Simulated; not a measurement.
# BiBrO: the cost of one run

Computed with an electronic-structure code (DFT PBE, scalar-relativistic, plane waves, PAW, unless a step's input says otherwise).

## Step 1: Starting point

It takes space group P4/nmm (No. 129, tetragonal). The conventional cell has a = 3.920 Å, b = 3.920 Å, c = 8.110 Å, α = 90.00°, β = 90.00°, γ = 90.00°. Around Bi (site symmetry 4mm) lie 4 O at 2.32 Å and 4 Br at 3.20 Å. Around Br (site symmetry 4mm) lie 4 Bi at 3.20 Å. O (site symmetry -4m2) has 4 Bi at 2.32 Å in its first shell of neighbours.

Coordinates:

```
Bi Br O
1.0
     3.92000    0.00000    0.00000
     0.00000    3.92000    0.00000
     0.00000    0.00000    8.11000
Bi Br O
2 2 2
Direct
  0.00000 0.50000 0.15300
  0.50000 0.00000 0.84700
  0.00000 0.50000 0.65000
  0.50000 0.00000 0.35000
  0.00000 0.00000 0.00000
  0.50000 0.50000 0.00000
```

(A quick probe on a coarse mesh, which set the mesh and smearing, is not shown.)

## Step 3: Rough relaxation on the coarse mesh

Contents of input.yaml:

```yaml
crystal:
  lattice:
    - [3.92, 0.0, 0.0]
    - [0.0, 3.92, 0.0]
    - [0.0, 0.0, 8.11]
  atoms:
    - { symbol: Bi, position: [0.0, 0.5, 0.153] }
    - { symbol: Bi, position: [0.5, 0.0, 0.847] }
    - { symbol: Br, position: [0.0, 0.5, 0.65] }
    - { symbol: Br, position: [0.5, 0.0, 0.35] }
    - { symbol: O, position: [0.0, 0.0, 0.0] }
    - { symbol: O, position: [0.5, 0.5, 0.0] }
basis:
  ecutwfc: 420
kpoints:
  mp_grid: { grid: [4, 4, 2] }
hamiltonian:
  xc: pbe
scf:
  occupations: { method: gaussian, width: 0.1 }
  lower_state_search: "off"
output:
  forces: true
  stress: true
  eigenvalues: true
relax:
  adjacent_minimum: "off"
  f_tol: 0.04
  max_steps: 70
  cell: { stress_tol: 0.4 }
```

Launch:

```bash
> dft run input.yaml --threads 1 --pin off --max-ram 2560MiB --backend cpu --events-out ev --progress --plain --runs-dir out
```

Q: Estimate wall time and peak memory on 1 thread of Oxide Virtual Turin-like (Zen 5), shared host.

About 37 s, with a peak of 0.45 GiB.
